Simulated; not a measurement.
# SiCN: a trial structure relaxed, part 2 of 2

Aim: relax SiCN from this start, KZnP type (P6_3/mmc, No. 194), and see where it ends.

DFT PBE, scalar-relativistic, plane waves, PAW. The steps go on from the part before.

**4. Relaxing cell and atoms**

Input file input.yaml:

```yaml
crystal:
  lattice:
    - [2.9670809738, 0.0, 0.0]
    - [-1.4835404869, 2.5695674984, 0.0]
    - [0.0, 0.0, 8.3475934674]
  atoms:
    - { symbol: Si, position: [0.3333333333, 0.6666666667, 0.75] }
    - { symbol: Si, position: [0.6666666667, 0.3333333333, 0.25] }
    - { symbol: C, position: [0.0, 0.0, 0.0] }
    - { symbol: C, position: [0.0, 0.0, 0.5] }
    - { symbol: "N", position: [0.3333333333, 0.6666666667, 0.25] }
    - { symbol: "N", position: [0.6666666667, 0.3333333333, 0.75] }
basis:
  ecutwfc: 420
kpoints:
  mp_grid: { grid: [12, 12, 6] }
hamiltonian:
  xc: pbe
scf:
  occupations: { method: gaussian, width: 0.1 }
output:
  forces: true
  stress: true
  eigenvalues: true
relax:
  adjacent_minimum: "off"
  f_tol: 0.01
  max_steps: 80
  cell: { stress_tol: 0.05 }
```

Started as:

```bash
dft run input.yaml --threads 1 --pin off --max-ram 2560MiB --backend cpu --events-out ev --progress --plain --runs-dir out
```

Standard output, cut to the lines that bear on the results:

```text
Warning: RAYON_NUM_THREADS=1 ignored (pool sized by the plan → 1); use --threads N
[...]
Pseudopotentials: kind: paw
Pseudopotential: Si, paw, valence charge 4, recommended cutoff 420 eV (normal), Si.paw
Pseudopotential: C, paw, valence charge 4, recommended cutoff 420 eV (normal), C.paw
Pseudopotential: N, paw, valence charge 5, recommended cutoff 420 eV (normal), N.paw
Functional definition: PBE
[...]
Crystal: 6 atoms, lattice volume = 63.643 Å³
Basis set: ecut = 420 eV, 1203 PW (Γ), exchange–correlation on 40×40×120 points (8 copies of the dense FFT grid, shifted against one another)
Bands: 19, of which v1, the nominal top of the filled ones, is band 13 counted from 1 (12 counted from 0)
Symmetry: 24 space group operations
Space group: P63/mmc (ITA 194), of the structure as read, at distance tolerance 4.0e-5 Å
k-points: 76 of 864
[...]
--- Relaxed structure (3 steps of the walk, 3 accepted, 1 SCFs on fresh bases) ---
  F+E_penalty+E_count = -2530.61124329 eV   max|allowed force component| = 6.661e-16 eV/Å   (the final SCF, on the basis selected at the relaxed cell)
  cell:  # Å, volume = 63.5144 Å³
    - [2.9663523699594623, 0.0, 0.0]
    - [-1.4831761849797311, 2.56893650896107, 0.0]
    - [0.0, 0.0, 8.334823474682556]
  atoms:
    - { symbol: Si, position: [0.3333333333333333, 0.6666666666666666, 0.7499999999999999] }
    - { symbol: Si, position: [0.6666666666666666, 0.3333333333333333, 0.24999999999999997] }
    - { symbol: C, position: [2.545588083410312e-34, -2.373464857812925e-34, 1.5333553826750007e-38] }
    - { symbol: C, position: [1.2641256441308349e-34, -2.123626451727354e-34, 0.49999999999999994] }
    - { symbol: N, position: [0.3333333333333333, 0.6666666666666666, 0.24999999999999997] }
    - { symbol: N, position: [0.6666666666666666, 0.3333333333333333, 0.7499999999999999] }
```

It took 17 s on 1 thread of Arm Neoverse V2, shared host; peak memory 0.37 GiB.

The steps of the relaxation:

```
step  energy from step 1 (eV/cell)  largest force component (eV/Å)  pressure (GPa)  volume (Å³)
   1                        0.0000                          0.0000           -0.25        63.64
   2                       -0.0004                          0.0000           -0.06        63.53
   3                       -0.0004                          0.0000           -0.01        63.51
   4                       -0.0001                          0.0000           -0.02        63.51
```

Step 1 is the start. Step 4 repeats the geometry before it on a plane-wave basis chosen anew for that cell, so its energy need not be comparable with the rows above.

|  | before | after | change |
| --- | --- | --- | --- |
| a (Å) | 2.967 | 2.966 | 0.0 % |
| b (Å) | 2.967 | 2.966 | 0.0 % |
| c (Å) | 8.348 | 8.335 | -0.2 % |
| volume (Å³/atom) | 10.61 | 10.59 | -0.2 % |
| shortest distance (Å) | 1.713 | 1.713 | 0.0 % |
| space group (0.01 Å) | P6_3/mmc | P6_3/mmc | same |

The run keeps the 24 symmetry operations of the start, so it could not have lowered the symmetry.

**5. A run with other settings**

input.yaml, as its differences from that of step 4:

```diff
@@ -2,5 +2,5 @@
   lattice:
-    - [2.9670809738, 0.0, 0.0]
-    - [-1.4835404869, 2.5695674984, 0.0]
-    - [0.0, 0.0, 8.3475934674]
+    - [2.96635237, 0.0, 0.0]
+    - [-1.483176185, 2.568936509, 0.0]
+    - [0.0, 0.0, 8.3348234747]
   atoms:
@@ -20,10 +20,7 @@
   occupations: { method: gaussian, width: 0.1 }
+  max_iter: 75
 output:
   forces: true
+  eigenvalues: true
   stress: true
-  eigenvalues: true
-relax:
-  adjacent_minimum: "off"
-  f_tol: 0.01
-  max_steps: 80
-  cell: { stress_tol: 0.05 }
+total_charge: -4
```

Started as:

```bash
dft run input.yaml --threads 1 --pin off --max-ram 2560MiB --backend cpu --events-out ev --progress --plain --runs-dir out
```

Standard output, cut to the lines that bear on the results:

```text
Warning: RAYON_NUM_THREADS=1 ignored (pool sized by the plan → 1); use --threads N
[...]
Pseudopotentials: kind: paw
Pseudopotential: Si, paw, valence charge 4, recommended cutoff 420 eV (normal), Si.paw
Pseudopotential: C, paw, valence charge 4, recommended cutoff 420 eV (normal), C.paw
Pseudopotential: N, paw, valence charge 5, recommended cutoff 420 eV (normal), N.paw
Functional definition: PBE
[...]
Crystal: 6 atoms, lattice volume = 63.514 Å³
Basis set: ecut = 420 eV, 1203 PW (Γ), exchange–correlation on 40×40×120 points (8 copies of the dense FFT grid, shifted against one another)
Bands: 21, of which v1, the nominal top of the filled ones, is band 15 counted from 1 (14 counted from 0)
Symmetry: 24 space group operations
Space group: P63/mmc (ITA 194), of the structure as read, at distance tolerance 4.0e-5 Å
k-points: 76 of 864
[...]
Free energy (F): -2492.653547 eV
[...]
E sigma→0 (E₀):  -2492.647584 eV
Entropy (-TS):   -0.011926 eV (-1.988 meV/atom)
Fermi energy:    10.344688 eV
[...]
--- Forces (eV/Å), atoms counted from 1 ---
  atom   1  Si     0.00000000     0.00000000     0.00000000
  atom   2  Si    -0.00000000    -0.00000000     0.00000000
  atom   3  C      0.00000000    -0.00000000     0.00000000
  atom   4  C      0.00000000     0.00000000    -0.00000000
  atom   5  N     -0.00000000    -0.00000000     0.00000000
  atom   6  N     -0.00000000     0.00000000     0.00000000
[...]
--- Stress (GPa, compression-positive) ---
      -11.655388       0.000000       0.000000
        0.000000     -11.655388       0.000000
        0.000000       0.000000     -32.813536
  P = ⅓ Tr σ = -18.7081 GPa (-187.081 kbar)
--- Band table (eV; the first three rows and the last of 76) ---
  k-point 0: bands = ["-11.4322", "-11.2662", "-3.1765", "-0.8667", "0.6478", "2.6780", "2.6780", "2.6841", "2.6841", "5.5789", "6.4171", "10.6601", "10.8887", "11.1982", "11.1982", "11.8021", "11.8021", "13.4595", "13.9140", "13.9140", "15.2897"]
[...]
```

Run time: 5.6 s. Hardware: 1 thread of Arm Neoverse V2, shared host; peak memory 0.35 GiB.

**6. A look at that input**

The run converged and reported no error. It gives a pressure of -19 GPa, far from the sound run.

The suspect setting: total_charge is -4. With this charge the calculation describes a differently charged system.

The way back: delete total_charge (the default then holds).

```csv
run,ending,energy change,pressure (GPa),gap (eV),force (eV/Å),cycles,time
step 4,converged,-,0.0,0.00,0.00,-,17 s
altered,converged,not comparable,-18.7,0.00,0.00,8,5.6 s
```

Total energies don't compare across a change of charge; the pressure goes from 0.0 to -18.7 GPa. A charged periodic cell is neutralised by a uniform background, so its energy and pressure also depend on the cell's size.

**7. Results**

The summary covers parts 1 to 2. Changes of volume or cell count from the first structure of part 1.

Formation energies count from the elements, computed with the same settings in runs not shown here.

| quantity | value |
| --- | --- |
| cell | a = 2.966 Å, b = 2.966 Å, c = 8.335 Å, α = 90.00°, β = 90.00°, γ = 120.00° |
| space group | P6_3/mmc (No. 194) |
| volume | 10.59 Å³/atom |
| gap on the mesh | none (metal) |
| formation energy from the elements | +1.822 eV/atom |

In words: The space group stayed P6_3/mmc, and from the first guess the volume went from 7.08 to 10.59 Å³/atom. The formation energy of +1.82 eV/atom is positive, so the elements lie lower than this structure; another structure of the compound can lie lower. The final runs have no spin polarisation, so no magnetic state was tried and one may lie lower.
